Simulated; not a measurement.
# CCSD/cc-pVTZ run of CSe (SMILES [C][Se])

What is the electronic atomisation energy of CSe at CCSD/cc-pVTZ? 

The results are computed with an electronic-structure code.

34 further runs of the same task are left out: 34 set aside as unsound or not needed.

### Step 1. Starting point

CSe: 2 atoms, total charge 0, spin state singlet. As SMILES, `[C][Se]`. The coordinates come from a PBE0-D4/def2-TZVP relaxation.

Bond lengths: C1–Se2 1.671 Å.

### Step 2. The energy at CCSD/cc-pVTZ

Contents of job.yaml:

```yaml
crystal:
  periodic: [false, false, false]
  atoms:
    - {symbol: C, position_ang: [0.000000, 0.000000, -0.008520]}
    - {symbol: Se, position_ang: [-0.000000, -0.000000, 1.662780]}
basis:
  gaussian: {orbitals: cc-pVTZ}
correlation: {method: ccsd, frozen_orbitals: {C: 1, Se: 9}}
accuracy: high
scf: {omitted_lower_state_checks: [cluster_reference, increment]}
```

Run with:

```sh
$ dft run job.yaml --threads 1 --pin off --max-ram 3480MiB --events-out events.jsonl --progress --plain --runs-dir runs
```

The log of the run, shortened:

```text
Warning: RAYON_NUM_THREADS=1 ignored (pool sized by the plan → 1); use --threads N
Functional definition: HF
  name "HF"
[...]
981 factors; integrals over basis functions are off by at most 4.7e-9 eV
[...]
mean field -66332.36376075 eV, -2437.6694065166 hartree, gradient 2.3e-8 eV, S^2 0.000000; 0 other end points of the search recorded, 0 dependent functions left out; unrestricted orbitals would lower it
10 core orbitals not correlated: weight in the atoms' cores, before any rotation towards them, 1.000 or more for the frozen orbitals, at most 0.000 for the correlated occupied ones
reference -66332.36376075 eV, -2437.6694065166 hartree; 10, 10 occupied and 53, 53 virtual orbitals, 981 factors
second order -9.66817551 eV of doubles, -0.00000000 eV of singles
cycle   1  -9.31479319 eV  change    3.5e-1 eV  update   1.4e-1
[...]
cycle  21  -9.87643043 eV  change   9.2e-10 eV  update   1.4e-9
Total energy: -66342.24019119 eV, -2438.0323586406 hartree
Checks for a lower state left out: cluster_reference, increment
```

Run time: 3.3 s. Hardware: 1 thread of Arm Neoverse V1, shared host; peak memory 0.2 GiB.

### Step 3. The C atom, same level

Contents of input.yaml:

```yaml
crystal:
  periodic: [false, false, false]
  atoms:
    - symbol: C
      position_ang: [0.000000, 0.000000, 0.000000]
basis:
  gaussian: {orbitals: cc-pVTZ}
magnetization: {spin_polarized: true, initial_magnetization: 2}
correlation: {method: ccsd, frozen_orbitals: {C: 1}}
accuracy: high
scf: {omitted_lower_state_checks: [cluster_reference, increment]}
```

Run with:

```sh
$ dft run input.yaml --threads 1 --pin off --max-ram 3480MiB --events-out events.jsonl --progress --plain --runs-dir runs
```

The log of the run, shortened:

```text
Warning: RAYON_NUM_THREADS=1 ignored (pool sized by the plan → 1); use --threads N
Functional definition: HF
  name "HF"
[...]
301 factors; integrals over basis functions are off by at most 2.3e-9 eV
[...]
mean field -1025.63984698 eV, -37.6915691727 hartree, gradient 7.4e-8 eV, S^2 2.009037; 3 other end points of the search recorded, 0 dependent functions left out
1 core orbitals not correlated: weight in the atoms' cores, before any rotation towards them, 1.000 or more for the frozen orbitals, at most 0.000 for the correlated occupied ones
reference -1025.63984698 eV, -37.6915691727 hartree; 3, 1 occupied and 26, 28 virtual orbitals, 301 factors
second order -1.82094578 eV of doubles, -0.00000000 eV of singles
cycle   1  -2.18563379 eV  change   -3.6e-1 eV  update   4.6e-2
[...]
cycle  17  -2.37164333 eV  change  -2.7e-10 eV  update  8.1e-11
Total energy: -1028.01149030 eV, -37.7787254574 hartree
Checks for a lower state left out: cluster_reference, increment
```

It took 0.3 s on 1 thread of Arm Neoverse V1, shared host.

### Step 4. The Se atom, same level

Contents of in.yaml:

```yaml
crystal:
  periodic: [false, false, false]
  atoms:
    - {symbol: Se, position_ang: [0.000000, 0.000000, 0.000000]}
basis:
  gaussian:
    orbitals: cc-pVTZ
accuracy: high
total_charge: 0
magnetization:
  spin_polarized: true
  initial_magnetization: 2
correlation:
  method: ccsd
  frozen_orbitals: {Se: 9}
scf:
  omitted_lower_state_checks: [cluster_reference, increment]
```

Run the same way, it converges to -2400.04894 Eh (log not shown).

### Step 5. Results

Level: CCSD/cc-pVTZ, 10 core orbitals frozen.

| quantity | value |
| --- | --- |
| molecule: total energy | -2438.03236 Eh |
| molecule: correlation energy (10 core orbitals frozen) | -363.0 mEh |
| molecule: T1 diagnostic | 0.022 |
| C atom: total energy | -37.77873 Eh |
| C atom: correlation energy (1 core orbital frozen) | -87.2 mEh |
| C atom: ⟨S²⟩ of the reference determinant | 2.009 |
| C atom: T1 diagnostic | 0.008 |
| Se atom: total energy | -2400.04894 Eh |
| Se atom: correlation energy (9 core orbitals frozen) | -176.8 mEh |
| Se atom: ⟨S²⟩ of the reference determinant | 2.010 |
| Se atom: T1 diagnostic | 0.006 |
| electronic atomisation energy | 5.570 eV |

Taking the molecule apart into free atoms costs 5.57 eV (128 kcal/mol), before zero-point energy and without spin-orbit coupling. The T1 diagnostic (molecule) of 0.022 is above the customary mark for such species, so a single reference may not serve. The restricted solution (molecule) is unstable to spin breaking: an unrestricted one lies lower.
